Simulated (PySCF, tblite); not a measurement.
**C2H8O3SSe2Si, a complex of two parts as drawn: infrared bands, interaction energy, NMR shifts and electronic excitations**

Wanted: the infrared bands, interaction energy, NMR shifts and electronic excitations for `CC[Se][SiH2][SeH]` with `O=S(=O)=O`.

Programs: tblite 0.8.0 and PySCF 2.14.0. All values are calculated, for the isolated system unless a continuum is named. Atoms count from 0, parts from 1.

## 1. The system as given

17 atoms, charge 0, multiplicity 1; geometry: rigid parts in contact. Parts: 1 = atoms 0–12, `CC[Se][SiH2][SeH]`, charge 0; 2 = atoms 13–16, `O=S(=O)=O`, charge 0.

## 2. Docking the parts with GFN1-xTB

What the job is given:

```
{"job": {"kind": "dock", "xc": "GFN1-xTB", "basis": "xTB"}, "charge": 0, "multiplicity": 1, "parts": [{"atoms": "0-12", "charge": 0, "multiplicity": 1}, {"atoms": "13-16", "charge": 0, "multiplicity": 1}]}
C      1.686539     0.047821     0.760755
C      1.357283    -0.336521    -0.669486
Se    -0.133479    -1.607133    -0.799671
Si    -1.840582    -0.410488    -0.059833
Se    -1.853299     1.600391    -0.980031
H      2.567878     0.692768     0.785059
H      1.887192    -0.840513     1.359936
H      0.850987     0.586064     1.212448
H      1.142198     0.552249    -1.260321
H      2.198588    -0.854583    -1.125023
H     -1.914332    -0.320780     1.395113
H     -2.989703    -1.239556    -0.397540
H     -2.959269     2.130281    -0.221406
O     -6.466551     0.287187     1.039866
S     -5.386683     0.075459     1.904413
O     -4.079306     0.304214     1.460752
O     -5.613763    -0.364370     3.213338
```

Method: GFN1-xTB search for minima from random contacts, gas phase.

Launch:

```console
> OMP_NUM_THREADS=1 python cluster_run.py task.json out
```

The driver reads the jobs from task.json and runs them one after another.

What it wrote:

```text
step      E/eV     max force
  0    -947.82540    0.650
  1    -947.83928    0.539
  2    -947.84934    0.623
  3    -947.86287    0.335
  4    -947.87684    0.272
  5    -947.88055    0.195
  6    -947.88275    0.235
  7    -947.88419    0.255
  8    -947.88594    0.169
  9    -947.88901    0.186
 10    -947.89088    0.200
 11    -947.89304    0.140
 12    -947.89555    0.163
 13    -947.89995    0.227
 14    -947.90850    0.336
 15    -947.92985    0.565
 16    -947.94740    1.252
 17    -947.96356    1.657
 18    -948.04219    1.362
 19    -948.17045    1.105
 20    -948.29651    2.417
 21    -948.39877    1.902
 22    -948.54197    0.828
 23    -948.33552    4.959
 24    -948.65086    0.879
 25    -948.70064    0.822
 26    -948.77056    0.962
 27    -948.95173    2.563
 28    -949.17621    4.968
 29    -949.19507    7.748
 30    -949.28374    5.105
 31    -949.31814    5.201
 32    -949.41077    4.731
 33    -949.44590    5.217
 34    -949.53715    5.650
 35    -949.59917    5.385
 36    -949.67054    4.757
 37    -949.76042    3.897
 38    -949.89972    2.557
 39    -950.04308    1.695
 40    -950.14547    1.533
 41    -950.21964    1.897
 42    -950.27112    1.481
 43    -950.30642    1.445
 44    -950.34039    0.966
 45    -950.37409    0.439
 46    -950.39500    0.494
 47    -950.41906    0.428
 48    -950.44417    0.390
 49    -950.47464    0.615
 50    -950.52753    1.068
 51    -950.57509    1.462
 52    -950.62692    1.720
 53    -950.71157    1.525
 54    -950.78363    1.024
 55    -950.81014    1.653
 56    -950.88864    0.780
 57    -950.91416    0.633
 58    -950.95221    0.789
 59    -950.97744    0.613
 60    -951.01102    0.569
 61    -951.03405    0.583
 62    -951.05121    0.623
 63    -951.06797    0.566
 64    -951.08847    0.433
 65    -951.11119    0.454
 66    -951.13880    0.513
 67    -951.17244    0.592
 68    -951.20616    0.544
 69    -951.23124    0.303
 70    -951.24734    0.394
 71    -951.25624    0.543
 72    -951.26288    0.660
 73    -951.27150    0.392
 74    -951.28266    0.451
 75    -951.29195    0.484
 76    -951.29939    0.335
 77    -951.30409    0.245
 78    -951.30882    0.229
 79    -951.31483    0.353
 80    -951.32225    0.435
 81    -951.33183    0.419
 82    -951.34359    0.367
 83    -951.35810    0.294
 84    -951.37430    0.370
 85    -951.39215    0.580
 86    -951.39638    0.533
 87    -951.41880    0.351
 88    -951.43491    0.308
 89    -951.44624    0.425
 90    -951.45152    0.263
 91    -951.45618    0.179
 92    -951.45901    0.138
 93    -951.46131    0.092
 94    -951.46339    0.095
 95    -951.46465    0.118
 96    -951.46602    0.079
 97    -951.46913    0.098
 98    -951.47236    0.158
 99    -951.47693    0.181
100    -951.48133    0.145
101    -951.48510    0.152
102    -951.48816    0.189
103    -951.49128    0.210
104    -951.49518    0.172
105    -951.50025    0.152
106    -951.50345    0.154
107    -951.50990    0.268
108    -951.51921    0.347
109    -951.52819    0.604
110    -951.54172    0.309
111    -951.55769    0.466
112    -951.57437    0.261
113    -951.58298    0.631
114    -951.60517    0.330
115    -951.62274    0.252
116    -951.63001    0.216
117    -951.63517    0.229
118    -951.63451    0.440
119    -951.64147    0.093
120    -951.64345    0.094
121    -951.64946    0.159
122    -951.65266    0.156
123    -951.65945    0.172
124    -951.66432    0.162
125    -951.66840    0.183
126    -951.67166    0.175
127    -951.67445    0.170
128    -951.67775    0.199
129    -951.68101    0.130
130    -951.68296    0.115
131    -951.68405    0.102
132    -951.68486    0.104
133    -951.68563    0.092
134    -951.68651    0.083
135    -951.68739    0.087
136    -951.68814    0.071
137    -951.68904    0.083
138    -951.69088    0.102
139    -951.69350    0.155
140    -951.69832    0.199
141    -951.70395    0.239
142    -951.70470    0.680
143    -951.71711    0.303
144    -951.72137    0.189
145    -951.72653    0.317
146    -951.72880    0.204
147    -951.73159    0.151
148    -951.73461    0.108
149    -951.73716    0.128
150    -951.73930    0.178
151    -951.74102    0.236
152    -951.74282    0.198
153    -951.74480    0.212
154    -951.74643    0.171
155    -951.74823    0.255
156    -951.75048    0.168
157    -951.75331    0.230
158    -951.75754    0.170
159    -951.76081    0.330
160    -951.76709    0.226
161    -951.77171    0.216
162    -951.77948    0.222
163    -951.78288    0.434
164    -951.78898    0.328
165    -951.79262    0.211
166    -951.79483    0.171
167    -951.79824    0.156
168    -951.80108    0.140
169    -951.80310    0.292
170    -951.80538    0.315
171    -951.80809    0.121
172    -951.81041    0.134
173    -951.81268    0.129
174    -951.81533    0.136
175    -951.81771    0.078
176    -951.81877    0.196
177    -951.81999    0.095
178    -951.82156    0.083
179    -951.82554    0.102
180    -951.82697    0.090
181    -951.82925    0.094
182    -951.83094    0.104
183    -951.83309    0.095
184    -951.83469    0.092
185    -951.83623    0.086
186    -951.83790    0.087
187    -951.83978    0.128
188    -951.84170    0.154
189    -951.84350    0.126
190    -951.84508    0.132
191    -951.84675    0.089
192    -951.84853    0.100
193    -951.85030    0.085
194    -951.85179    0.090
195    -951.85385    0.070
196    -951.85543    0.112
197    -951.85640    0.097
198    -951.85781    0.069
199    -951.85881    0.092
200    -951.85979    0.090
201    -951.85979    0.090
202    -951.87383    0.156
203    -951.88540    0.421
204    -951.89526    0.437
205    -951.90529    0.434
206    -951.91376    0.254
207    -951.92560    0.234
208    -951.93203    0.194
209    -951.93620    0.442
210    -951.94605    0.219
211    -951.95563    0.323
212    -951.96478    0.315
213    -951.97211    0.430
214    -951.98107    0.376
215    -951.98917    0.351
216    -951.99456    0.214
217    -951.98381    0.542
218    -951.99471    0.437
219    -951.99829    0.228
220    -952.00248    0.146
221    -952.00472    0.178
222    -952.00588    0.265
223    -952.01018    0.177
224    -952.01398    0.232
225    -952.01406    0.401
226    -952.01828    0.280
227    -952.01183    0.463
228    -952.02008    0.189
229    -952.01054    0.420
230    -952.02242    0.084
231    -952.02253    0.115
232    -952.02362    0.050
233    -952.02399    0.052
234    -952.02457    0.052
235    -952.02492    0.052
236    -952.02502    0.041
237    -952.02510    0.049
238    -952.02521    0.025
239    -952.02526    0.013

distinct minima (kcal/mol above the lowest): 0.00 26.41 26.63 99.43
binding energy -100.487 kcal/mol
```

It took 19 s on 1 thread of Intel Xeon 6975P-C, shared host.

Step by step:

```
step  energy from step 0 (eV)  largest force (eV/Å)
   0                   0.0000                0.6500
  10                  -0.0655                0.2002
  20                  -0.4711                2.4172
  30                  -1.4583                5.1053
  40                  -2.3201                1.5331
  50                  -2.7021                1.0673
  60                  -3.1856                0.5696
  70                  -3.4219                0.3944
  80                  -3.4969                0.4358
  90                  -3.6261                0.2633
 100                  -3.6559                0.1460
 110                  -3.7163                0.3095
 120                  -3.8181                0.0938
 130                  -3.8576                0.1152
 140                  -3.8729                0.1990
 150                  -3.9139                0.1780
 160                  -3.9417                0.2266
 170                  -3.9800                0.3150
 180                  -4.0016                0.0908
 190                  -4.0197                0.1324
 200                  -4.0344                0.0898
 210                  -4.1207                0.2184
 220                  -4.1771                0.1465
 230                  -4.1970                0.0830
 239                  -4.1999                0.0130
```

Distances of close pairs at the start and the end, largest changes first:

```
   bond  before (Å)  after (Å)  change (Å)
Se2–H10       3.105      1.446      -1.660
Si3–H10       1.460      2.827      +1.367
Si3–O15       2.799      1.571      -1.229
S14–O15       1.399      1.889      +0.490
Se2–Si3       2.212      2.471      +0.259
O13–S14       1.399      1.478      +0.078
S14–O16       1.399      1.467      +0.068
Si3–H11       1.457      1.445      -0.012
```

Bonds of the start that broke: Si3–H10.

Bonds that formed: Se2–H10, Si3–O15.

Contacts between the parts in the structure taken on (a selection, picked against the atoms' radii; other short pairs can be missing):

```
    atoms  distance (Å)  kind (by distance and angle)  angle (°)
Si3···O15          1.57              bonding distance          –
H10···O13          2.00                 hydrogen bond        146
 H8···O16          2.41            weak hydrogen bond        124
 H7···O13          2.48            weak hydrogen bond        139
```

Minima and a leading contact of each: 0.00 kcal/mol, Si3···O15 1.57 Å (bond); 26.41 kcal/mol, Si3···O16 1.66 Å (bond); 26.63 kcal/mol, Si3···O15 1.66 Å (bond); 99.43 kcal/mol, H6···O15 2.60 Å (inside the van der Waals sum).

## 3. Harmonic vibrations: GFN1-xTB

What the job is given:

```
{"job": {"kind": "ir", "xc": "GFN1-xTB", "basis": "xTB"}, "charge": 0, "multiplicity": 1, "parts": [{"atoms": "0-12", "charge": 0, "multiplicity": 1}, {"atoms": "13-16", "charge": 0, "multiplicity": 1}]}
C      0.319176    -0.787348     1.867715
C      0.069971    -0.365461     0.436202
Se    -1.254089    -1.535232    -0.437719
Si    -2.661654     0.262249    -1.382619
Se    -1.535770     1.596371    -2.725450
H      1.103206    -0.157149     2.291279
H      0.635098    -1.829201     1.922988
H     -0.586093    -0.654687     2.459177
H     -0.277231     0.666548     0.408873
H      0.968416    -0.453615    -0.171291
H     -2.127939    -1.557367     0.713571
H     -3.676023    -0.549824    -2.014113
H     -1.495687     2.630261    -1.722941
O     -3.039442    -0.482413     2.129860
S     -3.068161     0.966865     1.843213
O     -3.145297     0.926272    -0.044074
O     -1.771874     1.624409     2.041674
```

With the program's defaults for keys left out, this is: GFN1-xTB harmonic vibrations, gas phase.

What it wrote:

```text
mode    cm-1     km/mol
  1      36.1      0.60
  2      54.0      3.42
  3      65.9      4.94
  4      95.2      0.98
  5      98.0      2.71
  6     117.3      5.98
  7     123.4      8.72
  8     139.5      1.06
  9     168.0     10.01
 10     216.5      8.96
 11     240.7      1.79
 12     261.1     46.66
 13     288.3      7.54
 14     317.1     46.40
 15     370.0     81.47
 16     446.8    224.03
 17     483.5     51.75
 18     531.2    151.67
 19     554.7      3.28
 20     580.4     15.08
 21     607.8     59.34
 22     674.0    302.81
 23     714.7     18.98
 24     754.8    187.36
 25     795.7     23.37
 26     996.7     10.78
 27    1024.0     48.89
 28    1036.0    519.75
 29    1095.6      1.98
 30    1150.0    238.83
 31    1219.8    444.07
 32    1226.6     21.81
 33    1243.6     31.90
 34    1389.3     19.65
 35    1431.0      6.18
 36    1459.9     18.46
 37    1464.6      5.99
 38    2222.2    244.73
 39    2285.9      9.42
 40    2364.0    156.01
 41    3032.8     16.38
 42    3049.3     10.93
 43    3075.7     16.43
 44    3080.8      6.71
 45    3099.8      2.51
```

It took 1.9 s on 1 thread of Intel Xeon 6975P-C, shared host; peak memory 0.19 GiB.

The strongest bands and the atoms that carry them:

```
cm⁻¹  km/mol                                   atoms
 447   224.0  S14 42 %, Si3 20 %, O16 14 %, O13 13 %
 674   302.8                                H11 90 %
1036   519.8                      O15 48 %, Si3 26 %
1150   238.8  O13 45 %, S14 22 %, O16 16 %, O15 12 %
1220   444.1            O16 44 %, S14 39 %, O13 13 %
2222   244.7                                H11 97 %
```

Strongest bands of the parts alone (cm⁻¹, km/mol): part 1: 765 (451), 940 (353), 2138 (354); part 2: 480 (109), 1494 (514), 1494 (514). Tight-binding stretches of bonds to Ge, As and heavier atoms can be hundreds of cm⁻¹ off.

On forming the cluster at 298.15 K and 1 atm (harmonic, kcal/mol): zero-point energy -0.02, all enthalpy terms beyond the electronic energy +0.26, −TΔS +11.54.

[end of part 1 of 4]
